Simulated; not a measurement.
# Ru(0001): molecular dynamics, part 2 of 2

The plan is to see how the atoms of the slab or sheet move when hot. The start is relaxed first. Runs: 90 steps of 3 fs under a Langevin thermostat at 500 K; 170 steps of 3 fs under a Langevin thermostat at 750 K. The slab cell is 2×3, 4 layers thick.

DFT PBE+D3(BJ), plane waves, PAW, scalar-relativistic, no spin polarisation.

## (7) Positions and forces

Extended XYZ, with forces in eV/Å:

```xyz
24
Lattice="5.400 0.000 0.000 4.050 7.015 0.000 0.000 0.000 19.415" Properties=species:S:1:pos:R:3:forces:R:3 pbc="T T T" time_fs=66.0 T=287 dE=0.8007
Ru    0.000    1.559    1.000   -0.211   -0.029   -0.004
Ru    2.700    1.559    1.000   -0.278    0.063    0.042
Ru    1.350    3.897    1.000    0.081    0.002    0.043
Ru    4.050    3.897    1.000   -0.017   -0.197   -0.514
Ru    2.700    6.235    1.000   -0.160    0.154   -0.389
Ru    5.400    6.235    1.000    0.007    0.131   -0.125
Ru   -0.050    0.006    3.047    0.399   -0.188    0.205
Ru    2.689    0.041    3.072   -0.040   -1.234    0.108
Ru    1.283    2.307    3.091    0.392    0.192   -0.278
Ru    3.975    2.358    3.117    0.593   -0.335   -0.683
Ru    2.774    4.715    3.015   -1.187   -0.482    0.676
Ru    5.367    4.656    3.012    0.193    0.471    0.664
Ru   -0.086    1.455    5.205    0.580    0.699   -0.184
Ru    2.659    1.501    5.163   -0.227    0.159    0.894
Ru    1.320    3.938    5.096    0.183   -0.303    0.794
Ru    4.021    3.825    5.228    0.087    0.168   -0.008
Ru    2.746    6.133    5.253   -0.856    0.840   -0.232
Ru    5.316    6.195    5.234    1.024    0.063   -0.600
Ru    0.110   -0.006    7.319   -0.668   -0.324    0.156
Ru    2.673   -0.019    7.354    0.054   -0.388   -0.925
Ru    1.268    2.426    7.202    0.279   -1.049    0.159
Ru    4.031    2.109    7.261   -0.263    1.491    0.266
Ru    2.670    4.561    7.277    0.241    0.522   -0.036
Ru    5.380    4.665    7.272   -0.208   -0.423   -0.030
24
Lattice="5.400 0.000 0.000 4.050 7.015 0.000 0.000 0.000 19.415" Properties=species:S:1:pos:R:3:forces:R:3 pbc="T T T" time_fs=135.0 T=404 dE=0.6032
Ru    0.000    1.559    1.000    0.049   -0.155    0.014
Ru    2.700    1.559    1.000    0.050   -0.309   -0.140
Ru    1.350    3.897    1.000   -0.091   -0.072    0.067
Ru    4.050    3.897    1.000   -0.146    0.008    0.010
Ru    2.700    6.235    1.000   -0.118   -0.178    0.105
Ru    5.400    6.235    1.000   -0.068   -0.158    0.012
Ru   -0.011   -0.067    3.071   -0.235    0.374    0.068
Ru    2.669   -0.088    3.119    0.125    1.235   -0.876
Ru    1.384    2.306    3.034   -0.372    0.147    0.639
Ru    4.039    2.319    3.012   -0.183   -0.123    0.872
Ru    2.639    4.665    3.127    0.845   -0.203   -0.594
Ru    5.361    4.653    3.080    0.213   -0.336   -0.155
Ru   -0.008    1.532    5.132   -0.390   -0.073    0.355
Ru    2.686    1.473    5.274   -0.155    0.501   -0.949
Ru    1.356    3.888    5.212   -0.915   -0.656    0.054
Ru    4.050    3.874    5.234   -0.613   -0.028   -0.481
Ru    2.577    6.238    5.242    1.600   -0.677    0.131
Ru    5.402    6.179    5.181   -0.842    0.121    0.945
Ru   -0.082   -0.050    7.329    0.160    0.112   -0.690
Ru    2.696   -0.105    7.343   -0.566    0.537   -0.138
Ru    1.239    2.243    7.207    0.538    0.343    0.822
Ru    4.001    2.332    7.250   -0.010   -0.567    0.421
Ru    2.596    4.597    7.321    0.277    0.109   -0.275
Ru    5.240    4.643    7.323    0.846    0.048   -0.217
24
Lattice="5.400 0.000 0.000 4.050 7.015 0.000 0.000 0.000 19.415" Properties=species:S:1:pos:R:3:forces:R:3 pbc="T T T" time_fs=204.0 T=313 dE=0.9429
Ru    0.000    1.559    1.000    0.156   -0.207   -0.039
Ru    2.700    1.559    1.000    0.129    0.042   -0.356
Ru    1.350    3.897    1.000    0.019   -0.131   -0.364
Ru    4.050    3.897    1.000   -0.002   -0.134    0.111
Ru    2.700    6.235    1.000    0.114   -0.032   -0.035
Ru    5.400    6.235    1.000    0.003   -0.116   -0.030
Ru    0.025   -0.073    3.092   -0.277    0.681   -0.237
Ru    2.709    0.065    3.022   -0.155   -1.441    0.993
Ru    1.388    2.326    3.071   -0.422    0.065   -0.099
Ru    4.096    2.257    3.079   -0.674    1.091   -0.175
Ru    2.652    4.681    3.059   -0.020   -0.273    0.227
Ru    5.425    4.605    3.020   -0.385    0.880    0.748
Ru   -0.029    1.561    5.192   -0.021   -0.630    0.193
Ru    2.647    1.594    5.213    0.060   -0.594    0.043
Ru    1.201    3.794    5.274    0.992    0.931   -0.772
Ru    3.966    3.929    5.162    0.215   -0.695    0.239
Ru    2.694    6.191    5.223   -1.630    0.157   -0.831
Ru    5.355    6.239    5.253    0.192   -0.389   -1.079
Ru   -0.197    0.002    7.180    0.768   -0.341    1.730
Ru    2.515   -0.014    7.277    1.069   -0.326    0.168
Ru    1.325    2.195    7.409   -0.587    0.709   -1.052
Ru    3.944    2.365    7.265    0.371   -0.191    0.175
Ru    2.525    4.544    7.285    0.562    0.888    0.044
Ru    5.318    4.661    7.259   -0.478    0.057    0.400
24
Lattice="5.400 0.000 0.000 4.050 7.015 0.000 0.000 0.000 19.415" Properties=species:S:1:pos:R:3:forces:R:3 pbc="T T T" time_fs=270.0 T=352 dE=0.7532
Ru    0.000    1.559    1.000   -0.268    0.010    0.269
Ru    2.700    1.559    1.000   -0.290   -0.036    0.352
Ru    1.350    3.897    1.000   -0.122   -0.139    0.413
Ru    4.050    3.897    1.000    0.058   -0.130   -0.319
Ru    2.700    6.235    1.000   -0.161   -0.178    0.004
Ru    5.400    6.235    1.000   -0.036   -0.068    0.056
Ru   -0.044   -0.016    3.050   -0.111    0.047    0.419
Ru    2.674   -0.055    3.062   -0.505    0.717   -0.282
Ru    1.251    2.295    3.137    0.829   -0.051   -0.614
Ru    3.958    2.415    3.101    0.724   -1.846   -0.205
Ru    2.757    4.599    3.052   -1.403    1.102    0.186
Ru    5.327    4.667    3.125    0.422   -0.317   -0.803
Ru   -0.096    1.518    5.237    0.131   -0.063   -0.007
Ru    2.657    1.467    5.255   -0.505    0.622   -0.407
Ru    1.319    3.894    5.160   -0.584   -0.464    0.726
Ru    3.982    3.806    5.312   -0.070    0.876   -0.926
Ru    2.528    6.186    5.140    1.627    0.281    0.935
Ru    5.295    6.148    5.179   -0.079    1.015    0.822
Ru   -0.124    0.022    7.373    0.249   -0.404   -1.038
Ru    2.591   -0.008    7.283   -0.172   -0.318    0.208
Ru    1.276    2.393    7.297    0.046   -0.565   -0.262
Ru    4.002    2.321    7.322   -0.298   -0.359    0.216
Ru    2.599    4.690    7.261    0.056   -0.045    0.350
Ru    5.262    4.641    7.309    0.460    0.310   -0.094
```

On run 1: Against a set 500 K the second half averages 348 K with a spread of 84 K (in equilibrium 18 atoms would scatter by about 96 K, over a far longer run); 34 meV/atom has gone into potential energy, and a thermostat that acts over some 200 fs has not made it up in 270 fs. The farthest move is 0.23 Å, against a mean nearest distance of 2.6 Å at the start: no atom has changed site so far.

## (8) Run 2

170 steps of 3 fs under a Langevin thermostat at 750 K, starting from the last frame of an earlier run, with new velocities.

The input, input.yaml:

```yaml
crystal:
  lattice:
    - [5.4, 0.0, 0.0]
    - [4.05, 7.014806, 0.0]
    - [0.0, 0.0, 19.4152]
  atoms:
    - { symbol: Ru, position: [-0.16666668, 0.22222223, 0.051506] }
    - { symbol: Ru, position: [0.33333332, 0.22222223, 0.051506] }
    - { symbol: Ru, position: [-0.16666668, 0.55555556, 0.051506] }
    - { symbol: Ru, position: [0.33333332, 0.55555556, 0.051506] }
    - { symbol: Ru, position: [-0.16666668, 0.88888889, 0.051506] }
    - { symbol: Ru, position: [0.33333332, 0.88888889, 0.051506] }
    - { symbol: Ru, position: [-0.00646725, -0.00229337, 0.15710778] }
    - { symbol: Ru, position: [0.50107016, -0.00779974, 0.15770859] }
    - { symbol: Ru, position: [-0.01370451, 0.32709675, 0.1615579] }
    - { symbol: Ru, position: [0.47478194, 0.34432437, 0.15971758] }
    - { symbol: Ru, position: [0.01890456, 0.65560423, 0.15718766] }
    - { symbol: Ru, position: [0.48739286, 0.6653708, 0.16094738] }
    - { symbol: Ru, position: [-0.18006107, 0.21644163, 0.26974134] }
    - { symbol: Ru, position: [0.33520547, 0.20911089, 0.27067181] }
    - { symbol: Ru, position: [-0.17206482, 0.55507156, 0.2657919] }
    - { symbol: Ru, position: [0.3305538, 0.54260095, 0.27361823] }
    - { symbol: Ru, position: [-0.19324928, 0.88182412, 0.26473427] }
    - { symbol: Ru, position: [0.32329759, 0.87644491, 0.266736] }
    - { symbol: Ru, position: [-0.0252766, 0.00311685, 0.37974923] }
    - { symbol: Ru, position: [0.48074118, -0.00114211, 0.37510771] }
    - { symbol: Ru, position: [-0.01962403, 0.34109911, 0.37584958] }
    - { symbol: Ru, position: [0.49282474, 0.33092208, 0.37713168] }
    - { symbol: Ru, position: [-0.02020907, 0.66857482, 0.3739999] }
    - { symbol: Ru, position: [0.47825917, 0.66155265, 0.37644754] }
basis:
  ecutwfc: 420.0
kpoints:
  mp_grid: { grid: [3, 2, 1] }
hamiltonian:
  xc: pbe
  dispersion: d3bj
scf:
  occupations: { method: fermi_dirac, width: 0.15 }
  lower_state_search: "off"
md:
  timestep: 3
  n_steps: 170
  ensemble: nvt_langevin
  temperature: 750.0
  initial_velocities: maxwell_boltzmann
  seed: 605475
  friction: 0.02
  constraints: [{ sites: [0, 1, 2, 3, 4, 5] }]
```

The run is started by

```console
$ dft run input.yaml --threads 4 --pin off --max-ram 10240MiB --backend cpu --events-out ev --progress --plain --runs-dir out
```

Log, cut to the lines that bear on the results:

```text
Warning: md: disabling space-group detection — thermal motion breaks the input geometry's symmetry, so no spatial operation reduces the k-mesh or symmetrises the density; time reversal is kept, so that k and −k are solved as one point where they differ and the mesh holds both, and exact [...]
Warning: RAYON_NUM_THREADS=4 ignored (pool sized by the plan → 4); use --threads N
band count auto-derived: 237 (N_el = 384.0; filled up to band 192; 231 by the electrons, moments and atoms)
[...]
Pseudopotentials: kind: paw
Pseudopotential: Ru, paw, valence charge 16, recommended cutoff 420 eV (normal), Ru.paw
Functional definition: PBE
[...]
Crystal: 24 atoms, lattice volume = 735.447 Å³
Basis set: ecut = 420 eV, 14323 PW (Γ), exchange–correlation on 80×120×270 points (8 copies of the dense FFT grid, shifted against one another)
Bands: 237, of which v1, the nominal top of the filled ones, is band 192 counted from 1 (191 counted from 0)
Symmetry: 1 space group operations
k-points: 4 of 6 (time reversal used)
[...]
SCF iter   1: F=—  HF=-141087.116628 eV  |F-HF|=—  |Δ(HF+E_count)|=         —  Δρ=9.33e-3  dr2=3.39e0  ethr=1.77e-3  ⟨swp⟩=7.0  Hψ=3736  notcnv=0  defer=1
[...]
md step     0: t =     0.00 fs  T =   750.0 K  F+E_penalty+E_count = -141087.05162877 eV  E_kin = 1.745010 eV  (9 SCF iters)
[...]
md step     9: t =    27.00 fs  T =   605.6 K  F+E_penalty+E_count = -141086.42997234 eV  E_kin = 1.408949 eV  (6 SCF iters, 7 dispersion substeps)
[...]
md step    18: t =    54.00 fs  T =   566.7 K  F+E_penalty+E_count = -141085.73523025 eV  E_kin = 1.318468 eV  (6 SCF iters, 7 dispersion substeps)
[...]
md step    27: t =    81.00 fs  T =   689.7 K  F+E_penalty+E_count = -141086.09517883 eV  E_kin = 1.604722 eV  (6 SCF iters, 7 dispersion substeps)
[...]
md step    36: t =   108.00 fs  T =   862.5 K  F+E_penalty+E_count = -141086.49548315 eV  E_kin = 2.006710 eV  (6 SCF iters, 7 dispersion substeps)
md step    37: t =   111.00 fs  T =   897.5 K  F+E_penalty+E_count = -141086.51071990 eV  E_kin = 2.088306 eV  (6 SCF iters, 7 dispersion substeps)
```

## (9) The output, continued: dynamics from the last frame of the run before

Output, continued, cut to the lines that bear on the results:

```text
md step    38: t =   114.00 fs  T =   878.2 K  F+E_penalty+E_count = -141086.49772329 eV  E_kin = 2.043358 eV  (6 SCF iters, 7 dispersion substeps)
[...]
md step    59: t =   177.00 fs  T =   681.6 K  F+E_penalty+E_count = -141085.76125043 eV  E_kin = 1.585814 eV  (6 SCF iters, 7 dispersion substeps)
[...]
md step    80: t =   240.00 fs  T =   879.5 K  F+E_penalty+E_count = -141085.92866123 eV  E_kin = 2.046385 eV  (8 SCF iters, 7 dispersion substeps)
[...]
md step   101: t =   303.00 fs  T =   896.7 K  F+E_penalty+E_count = -141085.33219701 eV  E_kin = 2.086241 eV  (6 SCF iters, 9 dispersion substeps)
[...]
md step   122: t =   366.00 fs  T =   879.5 K  F+E_penalty+E_count = -141086.58425308 eV  E_kin = 2.046387 eV  (6 SCF iters, 9 dispersion substeps)
[...]
md step   170: t =   510.00 fs  T =   786.0 K  F+E_penalty+E_count = -141085.90195116 eV  E_kin = 1.828767 eV  (8 SCF iters, 7 dispersion substeps)
SCF converged after 8 iterations
Free energy (F): -141085.901951 eV
[...]
E sigma→0 (E₀):  -141084.902919 eV
Entropy (-TS):   -1.998065 eV (-83.253 meV/atom)
Fermi energy:    7.724402 eV
[...]
--- Forces (eV/Å), atoms counted from 1 ---
  atom   1  Ru    -0.06949842    -0.02147042     0.31338317
  atom   2  Ru    -0.14672101     0.31054836    -0.12448672
  atom   3  Ru    -0.20189747     0.00050495    -0.85808366
  atom   4  Ru    -0.26139767     0.04546605    -0.18991277
  atom   5  Ru    -0.10446604     0.52477404    -0.47675570
  atom   6  Ru    -0.48169809    -0.10357443    -0.43056055
  atom   7  Ru    -1.18984186     1.29397419    -0.75530245
  atom   8  Ru     0.99547708     0.45561795     1.22024994
[...]
--- MD trajectory: 170 steps, t = 0.0 → 510.0 fs ---
  final state: T = 786.0 K   F+E_penalty+E_count = -141085.90195116 eV   E_kin = 1.828767 eV
```

Run time: 43 min. Hardware: 4 threads of Intel Xeon Platinum 8488C (Sapphire Rapids), shared host; peak memory 3.1 GiB.

## (10) The trajectory

One step in 13; energies are changes from step 0; msd is the mean square displacement from the start, of the atoms that may move:

| time (fs) | T (K) | potential energy change (meV/atom) | msd Ru (Å²) |
| --- | --- | --- | --- |
| 0.0 | 750 | 0.0 | 0.000 |
| 39.0 | 472 | 45.5 | 0.018 |
| 78.0 | 671 | 40.7 | 0.023 |
| 117.0 | 915 | 24.4 | 0.022 |
| 156.0 | 617 | 51.1 | 0.030 |
| 195.0 | 739 | 45.0 | 0.028 |
| 234.0 | 759 | 50.9 | 0.032 |
| 273.0 | 677 | 69.6 | 0.040 |
| 312.0 | 703 | 66.3 | 0.038 |
| 351.0 | 901 | 26.4 | 0.021 |
| 390.0 | 697 | 56.0 | 0.030 |
| 429.0 | 861 | 68.1 | 0.030 |
| 468.0 | 841 | 51.0 | 0.027 |
| 507.0 | 681 | 47.5 | 0.034 |
| 510.0 | 786 | 47.9 | 0.034 |

time (fs), T (K) and a bar:
```
      0.0        750 ##############
     21.0        696 ##########
     45.0        531 
     66.0        657 ########
     90.0        731 ############
    111.0        898 #######################
    132.0        637 #######
    156.0        617 #####
    177.0        682 #########
    201.0        733 #############
    222.0        546 #
    243.0        843 ###################
    267.0        619 #####
    288.0        831 ###################
    309.0        730 ############
    333.0        854 ####################
    354.0        871 #####################
    378.0        850 ####################
    399.0        768 ###############
    420.0        884 ######################
    444.0       1013 ##############################
    465.0        878 ######################
    489.0        733 #############
    510.0        786 ################
```

Maxima of the velocity power spectrum (cm⁻¹, relative height; resolution about 130 cm⁻¹): 180 (100).

## (11) Snapshots as a file

Extended XYZ, with forces in eV/Å:

```xyz
24
Lattice="5.400 0.000 0.000 4.050 7.015 0.000 0.000 0.000 19.415" Properties=species:S:1:pos:R:3:forces:R:3 pbc="T T T" time_fs=126.0 T=663 dE=0.7668
Ru    0.000    1.559    1.000   -0.397    0.693   -1.103
Ru    2.700    1.559    1.000   -0.008    0.148    0.145
Ru    1.350    3.897    1.000   -0.258    0.045   -0.522
Ru    4.050    3.897    1.000   -0.541    0.219   -0.068
Ru    2.700    6.235    1.000   -0.745   -0.107   -1.092
Ru    5.400    6.235    1.000    0.011    0.161   -0.687
Ru   -0.089    0.043    2.872    0.269   -0.344    3.220
Ru    2.624    0.006    3.177    0.258    0.899   -1.177
Ru    1.304    2.341    2.979   -0.336    0.401    1.135
Ru    3.979    2.453    3.155    0.003   -1.516   -0.707
Ru    2.545    4.741    3.066    1.914   -0.514   -0.053
Ru    5.318    4.744    3.026    0.054   -0.993    0.089
Ru   -0.089    1.490    5.204   -0.477    0.876   -0.372
Ru    2.459    1.634    5.236    1.729   -0.679   -0.843
Ru    1.329    3.959    5.127   -0.872   -0.867    0.865
Ru    4.041    3.909    5.243   -1.552    0.184   -0.631
Ru    2.645    6.271    5.254   -0.110   -0.693   -0.607
Ru    5.243    6.177    5.102   -0.111    1.098    1.245
Ru   -0.139   -0.001    7.315    0.035   -0.289   -0.245
Ru    2.533   -0.021    7.147    0.086   -0.178    1.357
Ru    1.194    2.257    7.293   -0.116    0.622    0.124
Ru    3.827    2.332    7.261    0.662   -0.220    0.057
Ru    2.570    4.604    7.377    0.263    0.512   -1.161
Ru    5.308    4.617    7.205    0.239    0.541    1.032
24
Lattice="5.400 0.000 0.000 4.050 7.015 0.000 0.000 0.000 19.415" Properties=species:S:1:pos:R:3:forces:R:3 pbc="T T T" time_fs=255.0 T=891 dE=1.0880
Ru    0.000    1.559    1.000   -0.318    0.228   -0.553
Ru    2.700    1.559    1.000    0.067    0.105   -0.211
Ru    1.350    3.897    1.000   -0.213    0.302    0.082
Ru    4.050    3.897    1.000   -0.170    0.411    0.146
Ru    2.700    6.235    1.000   -0.369    0.036   -0.041
Ru    5.400    6.235    1.000   -0.136    0.229    0.119
Ru   -0.067    0.025    2.988   -0.339    0.168    1.107
Ru    2.637    0.071    3.155   -0.119   -0.433   -1.128
Ru    1.325    2.336    2.957   -0.365    0.511    1.699
Ru    3.997    2.434    3.061   -0.343   -0.822    0.249
Ru    2.585    4.754    3.144    0.299   -0.381   -1.074
Ru    5.337    4.780    3.115   -0.640   -0.873   -0.017
Ru   -0.181    1.648    5.226    0.046   -0.592    0.243
Ru    2.515    1.453    5.282    0.770    2.210    0.140
Ru    1.231    3.899    5.179   -0.682   -0.555    0.510
Ru    3.711    3.879    5.210    1.965   -0.059    0.474
Ru    2.427    6.223    5.289    1.473    0.065    0.121
Ru    5.130    6.386    5.242    0.756   -2.050   -0.474
Ru   -0.037   -0.111    7.346   -1.519    0.560    0.278
Ru    2.478   -0.006    7.334    0.499   -0.662    0.430
Ru    1.216    2.310    7.342   -0.463    0.275   -0.069
Ru    3.883    2.180    7.543    0.041    0.375   -1.738
Ru    2.587    4.587    7.392   -0.438    0.232   -0.680
Ru    5.176    4.525    7.199    0.197    0.722    0.390
24
Lattice="5.400 0.000 0.000 4.050 7.015 0.000 0.000 0.000 19.415" Properties=species:S:1:pos:R:3:forces:R:3 pbc="T T T" time_fs=384.0 T=732 dE=1.1596
Ru    0.000    1.559    1.000   -0.074   -0.155    0.455
Ru    2.700    1.559    1.000   -0.224   -0.088    0.794
Ru    1.350    3.897    1.000    0.092   -0.081    0.533
Ru    4.050    3.897    1.000    0.095   -0.210    0.201
Ru    2.700    6.235    1.000   -0.212   -0.078    0.419
Ru    5.400    6.235    1.000   -0.203    0.241    0.395
Ru   -0.154   -0.042    3.177    1.523    0.487   -0.796
Ru    2.599   -0.013    3.235    0.535   -0.309   -1.440
Ru    1.231    2.332    3.163    1.256    0.170   -0.646
Ru    4.060    2.232    3.086   -0.967    1.504    0.250
Ru    2.780    4.660    3.081   -1.436   -0.466    0.343
Ru    5.381    4.729    3.011    0.148   -0.668    1.092
Ru   -0.024    1.567    5.261   -0.886    0.276    0.310
Ru    2.631    1.490    5.271    0.399    1.544    0.285
Ru    1.316    3.954    5.346   -1.112   -1.323   -1.955
Ru    4.082    3.911    5.322   -0.494   -0.441   -0.925
Ru    2.672    6.180    5.302   -1.439    0.223   -1.695
Ru    5.315    6.321    5.361    0.150   -1.906   -0.866
Ru   -0.272   -0.026    7.224    1.613    0.834    3.057
Ru    2.605   -0.116    7.464   -0.124    1.147   -0.684
Ru    1.266    2.239    7.404   -0.158    0.365   -0.614
Ru    3.923    2.385    7.342    0.431   -0.402    0.038
Ru    2.512    4.609    7.254    1.714    0.146    2.472
Ru    5.340    4.755    7.463   -0.623   -0.811   -1.024
24
Lattice="5.400 0.000 0.000 4.050 7.015 0.000 0.000 0.000 19.415" Properties=species:S:1:pos:R:3:forces:R:3 pbc="T T T" time_fs=510.0 T=786 dE=1.1497
Ru    0.000    1.559    1.000   -0.070   -0.021    0.313
Ru    2.700    1.559    1.000   -0.147    0.310   -0.124
Ru    1.350    3.897    1.000   -0.202    0.001   -0.858
Ru    4.050    3.897    1.000   -0.261    0.045   -0.190
Ru    2.700    6.235    1.000   -0.104    0.525   -0.477
Ru    5.400    6.235    1.000   -0.482   -0.104   -0.431
Ru   -0.010   -0.046    3.140   -1.190    1.294   -0.755
Ru    2.581    0.021    2.992    0.996    0.456    1.220
Ru    1.307    2.440    3.072   -0.048   -1.490   -0.556
Ru    4.026    2.375    3.042   -0.553   -1.060    0.534
Ru    2.571    4.786    3.003    0.491   -0.728    0.387
Ru    5.388    4.638    3.063   -0.972    1.588   -0.486
Ru   -0.035    1.617    5.281   -2.314   -0.573   -1.063
Ru    2.475    1.621    5.192    1.966   -0.413    0.285
Ru    1.252    3.946    5.109   -0.192    0.328    1.744
Ru    3.808    4.021    5.030    1.694   -0.694    2.220
Ru    2.480    6.252    5.232    0.940    0.848    0.613
Ru    5.303    6.296    5.204    0.029   -0.502    1.004
Ru   -0.147    0.003    7.391    0.190    0.434   -1.031
Ru    2.641    0.108    7.492   -0.575   -0.264   -1.557
Ru    1.141    2.480    7.186    0.305   -0.393    1.972
Ru    3.792    2.357    7.316    1.043    0.339   -0.858
Ru    2.606    4.669    7.358   -0.067    0.488   -0.948
Ru    5.334    4.815    7.363   -0.476   -0.413   -0.960
```

Reading of run 2. Against a set 750 K the second half averages 823 K with a spread of 98 K (in equilibrium 18 atoms would scatter by about 144 K, over a far longer run). No atom gets farther than 0.41 Å from its start, with the drift of the whole removed, against a typical distance of 2.5 Å between sites at the start.

## (12) Results

The summary covers parts 1 to 2.

| quantity | value |
| --- | --- |
| relaxation of the start | 2 moves, 0.305 eV lower |
| run 1: length | 90 steps of 3 fs |
| run 1: temperature, first and last step | 500 and 352 K |
| run 1: temperature, second half | mean 348 K, from 184 to 485 K |
| run 1: potential energy, second half | +34 meV/atom from this run's first step |
| run 1: mean square displacement, second half | Ru 0.014 Å² |
| run 2: length | 170 steps of 3 fs |
| run 2: temperature, first and last step | 750 and 786 K |
| run 2: temperature, second half | mean 823 K, from 619 to 1018 K |
| run 2: potential energy, second half | +53 meV/atom from this run's first step |
| run 2: mean square displacement, second half | Ru 0.031 Å² |

**Reading.** Mean temperatures of the second halves: 348 K, 823 K. In the last run: no atom gets farther than 0.41 Å from its start, with the drift of the whole removed, against a typical distance of 2.5 Å between sites at the start. Averages from a run of 510 fs with 24 atoms are rough.
